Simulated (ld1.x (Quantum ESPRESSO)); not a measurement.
# A TM potential for mercury, from input to tests, part 2 of 2

Do these settings give a usable potential? It is generated, then checked for transferability, scattering, ghosts and hardness.

ld1.x (Quantum ESPRESSO) 7.5; LDA (PW92), scalar-relativistic. Step numbers count through all parts.

**3. Testing the new file in other configurations**

Input file Hg.test.in:

```
 &input
   title='Hg', zed=80., rel=1, dft='PW', iswitch=2,
   config='[Xe] 4f14 5d10 6s2 6p0'
 /
 &test
   file_pseudo='Hg.UPF', nconf=10,
   configts(1)='5s2 5p6 5d10 6s2 6p0',
   configts(2)='5s2 5p6 5d10 6s1 6p0',
   configts(3)='5s2 5p6 5d10 6s0 6p0',
   configts(4)='5s2 5p6 5d9 6s0 6p0',
   configts(5)='5s2 5p6 5d8 6s0 6p0',
   configts(6)='5s2 5p6 5d10 6s0 6p2',
   configts(7)='5s1 5p6 5d10 6s2 6p0',
   configts(8)='5s2 5p6 5d9 6s2 6p0',
   configts(9)='5s2 5p6 5d10 6s1 6p0', lsdts(9)=1,
   configts(10)='5s2 5p6 5d9 6s0 6p0', lsdts(10)=1
 /
```

Run with:

```
$ ld1.x < Hg.test.in > Hg.test.out
```

Hg.test.out, the pseudopotential blocks:

```text
     ---------------------- Testing the pseudopotential ----------------------

     Hg
     scalar relativistic calculation

     atomic number is 80.00   valence charge is 20.00
     dft =PW   lsd =0 sic =0 latt =0  beta=0.20 tr2=1.0E-14
     mesh =1279 r(mesh) =  98.78773 xmin = -7.00 dx = 0.01250

     n l     nl             e AE (Ry)        e PS (Ry)    De AE-PS (Ry)
     1 0     5S   1( 2.00)       -8.71392       -8.71392        0.00000
     2 1     5P   1( 6.00)       -4.90681       -4.90691        0.00010
     3 2     5D   1(10.00)       -0.74006       -0.74007        0.00001
     2 0     6S   1( 2.00)       -0.52392       -0.58401        0.06009  !
     3 1     6P   1( 0.00)       -0.08699       -0.08863        0.00164

     eps = 4.8E-15  iter = 15

     Etot =  -39223.948284 Ry,  -19611.974142 Ha, -533669.003418 eV
     Etotps =  -438.936765 Ry,    -219.468382 Ha,   -5972.038925 eV

     Ekin =      95.991725 Ry,      47.995862 Ha,    1306.033949 eV
     Encl =    -635.374841 Ry,    -317.687421 Ha,   -8644.715105 eV
     Ehrt =     263.313696 Ry,     131.656848 Ha,    3582.565339 eV
     Ecxc =    -162.738161 Ry,     -81.369080 Ha,   -2214.165475 eV
     (Ecc =    -126.197646 Ry,     -63.098823 Ha,   -1717.006445 eV)
     Epseu=      -0.129184 Ry,      -0.064592 Ha,      -1.757633 eV

     ---------------------- End of pseudopotential test ----------------------

     ---------------------- Testing the pseudopotential ----------------------

     Hg
     [...]
     n l     nl             e AE (Ry)        e PS (Ry)    De AE-PS (Ry)
     1 0     5S   1( 2.00)       -9.38542       -9.42930        0.04388  !
     2 1     5P   1( 6.00)       -5.58005       -5.61919        0.03914  !
     3 2     5D   1(10.00)       -1.40398       -1.43802        0.03403  !
     2 0     6S   1( 1.00)       -1.11022       -1.21232        0.10209  !
     3 1     6P   1( 0.00)       -0.56391       -0.59661        0.03270  !

     eps = 6.8E-15  iter = 16

     Etot =  -39223.136733 Ry,  -19611.568366 Ha, -533657.961706 eV
     Etotps =  -438.044193 Ry,    -219.022097 Ha,   -5959.894866 eV
     dEtot_ae =       0.811551 Ry
     dEtot_ps =       0.892572 Ry,   Delta E=      -0.081021 Ry

     [...]
     ---------------------- End of pseudopotential test ----------------------

     ---------------------- Testing the pseudopotential ----------------------

     Hg
     [...]
     n l     nl             e AE (Ry)        e PS (Ry)    De AE-PS (Ry)
     1 0     5S   1( 2.00)      -10.13353      -10.22659        0.09306  !
     2 1     5P   1( 6.00)       -6.32893       -6.41019        0.08126  !
     3 2     5D   1(10.00)       -2.13698       -2.20697        0.06999  !
     2 0     6S   1( 0.00)       -1.74780       -1.89942        0.15162  !
     3 1     6P   1( 0.00)       -1.10672       -1.18201        0.07529  !

     eps = 6.7E-15  iter = 10

     Etot =  -39221.711551 Ry,  -19610.855775 Ha, -533638.571119 eV
     Etotps =  -436.492656 Ry,    -218.246328 Ha,   -5938.785123 eV
     dEtot_ae =       2.236733 Ry
     dEtot_ps =       2.444109 Ry,   Delta E=      -0.207377 Ry

     [...]
     ---------------------- End of pseudopotential test ----------------------

     ---------------------- Testing the pseudopotential ----------------------

     Hg
     [...]
     n l     nl             e AE (Ry)        e PS (Ry)    De AE-PS (Ry)
     1 0     5S   1( 2.00)      -11.23612      -11.33878        0.10265  !
     2 1     5P   1( 6.00)       -7.41270       -7.50310        0.09039  !
     3 2     5D   1( 9.00)       -3.14326       -3.22306        0.07980  !
     2 0     6S   1( 0.00)       -2.54201       -2.73272        0.19072  !
     3 1     6P   1( 0.00)       -1.78597       -1.88343        0.09746  !

     eps = 4.2E-15  iter = 12

     Etot =  -39219.079082 Ry,  -19609.539541 Ha, -533602.754555 eV
     Etotps =  -433.784406 Ry,    -216.892203 Ha,   -5901.937511 eV
     dEtot_ae =       4.869202 Ry
     dEtot_ps =       5.152359 Ry,   Delta E=      -0.283157 Ry

     [...]
     ---------------------- End of pseudopotential test ----------------------

     ---------------------- Testing the pseudopotential ----------------------

     Hg
     [...]
     n l     nl             e AE (Ry)        e PS (Ry)    De AE-PS (Ry)
     1 0     5S   1( 2.00)      -12.42848      -12.53866        0.11018  !
     2 1     5P   1( 6.00)       -8.58060       -8.67794        0.09734  !
     3 2     5D   1( 8.00)       -4.22682       -4.31440        0.08758  !
     2 0     6S   1( 0.00)       -3.39491       -3.62743        0.23251  !
     3 1     6P   1( 0.00)       -2.53112       -2.64935        0.11823  !

     eps = 7.8E-15  iter = 12

     Etot =  -39215.401094 Ry,  -19607.700547 Ha, -533552.712986 eV
     Etotps =  -430.021490 Ry,    -215.010745 Ha,   -5850.740430 eV
     dEtot_ae =       8.547189 Ry
     dEtot_ps =       8.915275 Ry,   Delta E=      -0.368086 Ry

     [...]
     ---------------------- End of pseudopotential test ----------------------

     ---------------------- Testing the pseudopotential ----------------------

     Hg
     [...]
     n l     nl             e AE (Ry)        e PS (Ry)    De AE-PS (Ry)
     1 0     5S   1( 2.00)       -9.01422       -9.06103        0.04681  !
     2 1     5P   1( 6.00)       -5.20815       -5.24537        0.03723  !
     3 2     5D   1(10.00)       -1.02578       -1.05341        0.02763  !
     2 0     6S   1( 0.00)       -0.72918       -0.81542        0.08624  !
     3 1     6P   1( 2.00)       -0.22495       -0.22795        0.00300

     eps = 2.2E-15  iter = 18

     Etot =  -39223.007438 Ry,  -19611.503719 Ha, -533656.202557 eV
     Etotps =  -437.851780 Ry,    -218.925890 Ha,   -5957.276957 eV
     dEtot_ae =       0.940846 Ry
     dEtot_ps =       1.084985 Ry,   Delta E=      -0.144139 Ry

     [...]
     ---------------------- End of pseudopotential test ----------------------

     ---------------------- Testing the pseudopotential ----------------------

     Hg
     [...]
     n l     nl             e AE (Ry)        e PS (Ry)    De AE-PS (Ry)
     1 0     5S   1( 1.00)       -9.83865       -9.86851        0.02986  !
     2 1     5P   1( 6.00)       -5.97881       -5.98842        0.00960  !
     3 2     5D   1(10.00)       -1.67740       -1.68166        0.00427
     2 0     6S   1( 2.00)       -1.20895       -1.31305        0.10410  !
     3 1     6P   1( 0.00)       -0.61795       -0.63815        0.02021  !

     eps = 7.3E-15  iter = 17

     Etot =  -39214.692130 Ry,  -19607.346065 Ha, -533543.067029 eV
     Etotps =  -429.658101 Ry,    -214.829050 Ha,   -5845.796267 eV
     dEtot_ae =       9.256154 Ry
     dEtot_ps =       9.278664 Ry,   Delta E=      -0.022510 Ry

     [...]
     ---------------------- End of pseudopotential test ----------------------

     ---------------------- Testing the pseudopotential ----------------------

     Hg
     [...]
     n l     nl             e AE (Ry)        e PS (Ry)    De AE-PS (Ry)
     1 0     5S   1( 2.00)       -9.64450       -9.64910        0.00459
     2 1     5P   1( 6.00)       -5.82356       -5.83110        0.00754  !
     3 2     5D   1( 9.00)       -1.59336       -1.60324        0.00988  !
     2 0     6S   1( 2.00)       -1.19602       -1.28886        0.09283  !
     3 1     6P   1( 0.00)       -0.61435       -0.63411        0.01976  !

     eps = 8.8E-15  iter = 14

     Etot =  -39222.791841 Ry,  -19611.395921 Ha, -533653.269221 eV
     Etotps =  -437.774627 Ry,    -218.887313 Ha,   -5956.227229 eV
     dEtot_ae =       1.156442 Ry
     dEtot_ps =       1.162138 Ry,   Delta E=      -0.005696 Ry

     [...]
     ---------------------- End of pseudopotential test ----------------------

     ---------------------- Testing the pseudopotential ----------------------

     Hg
     [...]
     n l     nl             e AE (Ry)        e PS (Ry)    De AE-PS (Ry)
     1 0     5S   1( 1.00)       -9.38513       -9.43025        0.04512  !
     2 1     5P   1( 3.00)       -5.58099       -5.62133        0.04034  !
     3 2     5D   1( 5.00)       -1.41278       -1.44687        0.03409  !
     2 0     6S   1( 1.00)       -1.13310       -1.23041        0.09731  !
     3 1     6P   1( 0.00)       -0.58356       -0.61079        0.02723  !
     1 0     5S   2( 1.00)       -9.38221       -9.42623        0.04402  !
     2 1     5P   2( 3.00)       -5.57572       -5.61493        0.03921  !
     3 2     5D   2( 5.00)       -1.39158       -1.42690        0.03532  !
     2 0     6S   2( 0.00)       -1.08173       -1.19148        0.10975  !
     3 1     6P   2( 0.00)       -0.53848       -0.58033        0.04185  !

     eps = 8.0E-15  iter = 17

     Etot =  -39223.149479 Ry,  -19611.574739 Ha, -533658.135125 eV
     Etotps =  -438.053911 Ry,    -219.026956 Ha,   -5960.027087 eV
     dEtot_ae =       0.798805 Ry
     dEtot_ps =       0.882854 Ry,   Delta E=      -0.084049 Ry

     [...]
     ---------------------- End of pseudopotential test ----------------------

     ---------------------- Testing the pseudopotential ----------------------

     Hg
     [...]
     n l     nl             e AE (Ry)        e PS (Ry)    De AE-PS (Ry)
     1 0     5S   1( 1.00)      -11.25437      -11.35701        0.10264  !
     2 1     5P   1( 3.00)       -7.43410       -7.52495        0.09086  !
     3 2     5D   1( 5.00)       -3.16576       -3.24510        0.07934  !
     2 0     6S   1( 0.00)       -2.55551       -2.74477        0.18926  !
     3 1     6P   1( 0.00)       -1.79476       -1.89035        0.09559  !
     1 0     5S   2( 1.00)      -11.21628      -11.31883        0.10255  !
     2 1     5P   2( 3.00)       -7.38961       -7.47944        0.08983  !
     3 2     5D   2( 4.00)       -3.11908       -3.19937        0.08030  !
     2 0     6S   2( 0.00)       -2.52742       -2.71978        0.19236  !
     3 1     6P   2( 0.00)       -1.77647       -1.87604        0.09958  !

     eps = 3.7E-15  iter = 12

     Etot =  -39219.090742 Ry,  -19609.545371 Ha, -533602.913200 eV
     Etotps =  -433.795835 Ry,    -216.897917 Ha,   -5902.093003 eV
     dEtot_ae =       4.857541 Ry
     dEtot_ps =       5.140930 Ry,   Delta E=      -0.283389 Ry

     [...]
     ---------------------- End of pseudopotential test ----------------------
```

Energies count from the reference configuration 5s2 5p6 5d10 6s2 6p0; the error is all-electron less pseudo. Spin-polarised rows fill open shells by Hund's rule and count from the unpolarised reference.

```csv
valence configuration,charge,ΔE all-electron (eV),error AE − PS (meV)
5s2 5p6 5d10 6s1 6p0,+1,11.042,-1102
5s2 5p6 5d10 6s0 6p0,+2,30.432,-2822
5s2 5p6 5d9 6s0 6p0,+3,66.249,-3853
5s2 5p6 5d8 6s0 6p0,+4,116.290,-5008
5s2 5p6 5d10 6s0 6p2,0,12.801,-1961
5s1 5p6 5d10 6s2 6p0,+1,125.936,-306
5s2 5p6 5d9 6s2 6p0,+1,15.734,-77
5s2 5p6 5d10 6s1 6p0 (spin-polarised),+1,10.868,-1144
5s2 5p6 5d9 6s0 6p0 (spin-polarised),+3,66.090,-3856
```

**4. Scattering by logarithmic derivatives**

Taken from the files of the generation run. The phase is arctan(r·u′/u) with u = r·R, unwrapped, with energies in Ry. A pole is an energy at which the radial function vanishes at the test radius. The pseudo phase is shifted by a multiple of π to meet the all-electron one at the reference energy. Levels narrower than the energy grid can be missing from the poles. The last column is the largest difference on the grid between −1 and +1 Ry.

| channel | radius (bohr) | reference (Ry) | poles AE | poles PS | window around the reference with phases within 0.05 rad (Ry) | largest difference near zero (rad) |
| --- | --- | --- | --- | --- | --- | --- |
| s | 1.65 | -8.71 | -8.24 | -8.24 | below -1.3 | 0.400 |
| p | 1.65 | -4.91 | -3.84 | -3.84 | below 3.4 | 0.008 |
| d | 1.65 | -0.74 | 1.97 | 1.97 | the whole range | 0.000 |

Phases (rad) along the scan:

```tsv
E (Ry)	s AE	s PS	d AE	d PS
-11.00	1.288	1.287	1.375	1.375
-10.52	1.250	1.248	1.370	1.370
-10.04	1.178	1.176	1.365	1.364
-9.56	0.975	0.971	1.358	1.358
-9.08	-0.367	-0.373	1.351	1.351
-8.60	-1.425	-1.425	1.344	1.343
-8.12	-1.597	-1.597	1.335	1.335
-7.64	-1.664	-1.665	1.325	1.325
-7.16	-1.703	-1.704	1.314	1.314
-6.68	-1.730	-1.732	1.302	1.302
-6.20	-1.752	-1.755	1.287	1.287
-5.72	-1.771	-1.775	1.270	1.269
-5.24	-1.789	-1.794	1.248	1.248
-4.76	-1.807	-1.813	1.222	1.222
-4.28	-1.826	-1.834	1.188	1.188
-3.80	-1.846	-1.856	1.143	1.143
-3.32	-1.868	-1.881	1.080	1.079
-2.84	-1.893	-1.910	0.985	0.984
-2.36	-1.922	-1.945	0.827	0.826
-1.88	-1.957	-1.988	0.536	0.535
-1.40	-1.999	-2.043	-0.006	-0.007
-0.92	-2.051	-2.116	-0.651	-0.651
-0.44	-2.119	-2.217	-1.056	-1.056
0.04	-2.210	-2.363	-1.268	-1.268
0.52	-2.335	-2.584	-1.391	-1.391
1.00	-2.514	-2.913	-1.470	-1.470
1.48	-2.768	-3.332	-1.527	-1.527
1.96	-3.103	-3.726	-1.570	-1.570
2.44	-3.469	-4.011	-1.605	-1.606
2.92	-3.782	-4.199	-1.635	-1.636
3.40	-4.011	-4.326	-1.662	-1.663
3.88	-4.170	-4.415	-1.688	-1.689
4.36	-4.283	-4.480	-1.712	-1.714
4.84	-4.366	-4.531	-1.738	-1.739
```

**5. Cutoff and ghost test in a Bessel basis**

A separate test, outside the generator: the pseudo-atom's Hamiltonian at the reference potential is diagonalised in spherical Bessel functions j_l(qr) that vanish at 20 bohr, with q² up to the cutoff.

All-electron valence levels (Ry): 5s -8.7139, 6s -0.5239, 5d -0.7401, 5p -4.9068, 6p -0.0870. The lowest levels of each channel (Ry) by cutoff; the last column sums, over occupied levels, occupation times the distance from the level at 400 Ry. A positive value at high cutoff is not a bound level.

```tsv
cutoff (Ry)	s #1	s #2	d #1	p #1	p #2	f #1	Σ f·Δε (mRy)
8	-8.0134	-0.4347	0.0304	-3.0754	-0.0175	0.1165	20394.5
18	-8.2386	-0.5412	-0.4536	-4.6057	-0.0731	0.1165	5708.4
35	-8.6073	-0.5633	-0.7248	-4.7135	-0.0809	0.1165	1568.1
55	-8.6880	-0.5819	-0.7397	-4.8486	-0.0857	0.1165	410.1
80	-8.7009	-0.5825	-0.7400	-4.8942	-0.0881	0.1165	106.4
120	-8.7130	-0.5839	-0.7401	-4.9004	-0.0883	0.1165	41.1
160	-8.7136	-0.5840	-0.7401	-4.9059	-0.0886	0.1165	6.7
200	-8.7139	-0.5840	-0.7401	-4.9061	-0.0886	0.1165	5.0
260	-8.7139	-0.5840	-0.7401	-4.9068	-0.0886	0.1165	0.7
350	-8.7140	-0.5840	-0.7401	-4.9069	-0.0886	0.1165	0.2
400	-8.7140	-0.5840	-0.7401	-4.9069	-0.0886	0.1165	0.0
```

The sum stays within 10 mRy from 160 Ry and within 1 mRy from 260 Ry. The sum leaves out empty levels, which can need more. Ghost test: no level below the all-electron spectrum of its channel (s, d, p, f tested).

**6. Summary of results**

What follows sums up all 2 parts.

| quantity | value |
| --- | --- |
| cutoffs for 10 and 1 mRy, occupied levels | 160 Ry and 260 Ry |
| bound ghosts | none found |
| largest miss of a reference level | 818 meV (6s) |
| largest test error (AE − PS), unpolarised tests | -5008 meV, for 5s2 5p6 5d8 6s0 6p0 |
| largest phase difference near zero energy, channels read | 0.400 rad |

Already in the reference configuration the 6s level is off by 818 meV; it has no partial wave or projector of its own. By total energies transferability is poor: the largest error is 5008 meV on 116.3 eV, for 5s2 5p6 5d8 6s0 6p0. That test lies far up in energy; among those under 40 eV, nearer to bonding, the largest error is 2822 meV. By its cutoff, 160 Ry for the looser tolerance, it is very hard. The slowest occupied level is 5p: taken alone it needs 180 Ry to come within 1 mRy, against 120 Ry for 5s. No bound ghost shows below the valence levels. Near zero energy the largest phase difference among the channels read is 0.40 rad, in the s channel. These are tests on the free atom; a crystal test is still owed.

The calculation behind this took 2.7 s of wall time on one thread of Intel Xeon 6975P-C. The machine was shared with other jobs, which can slow a run.
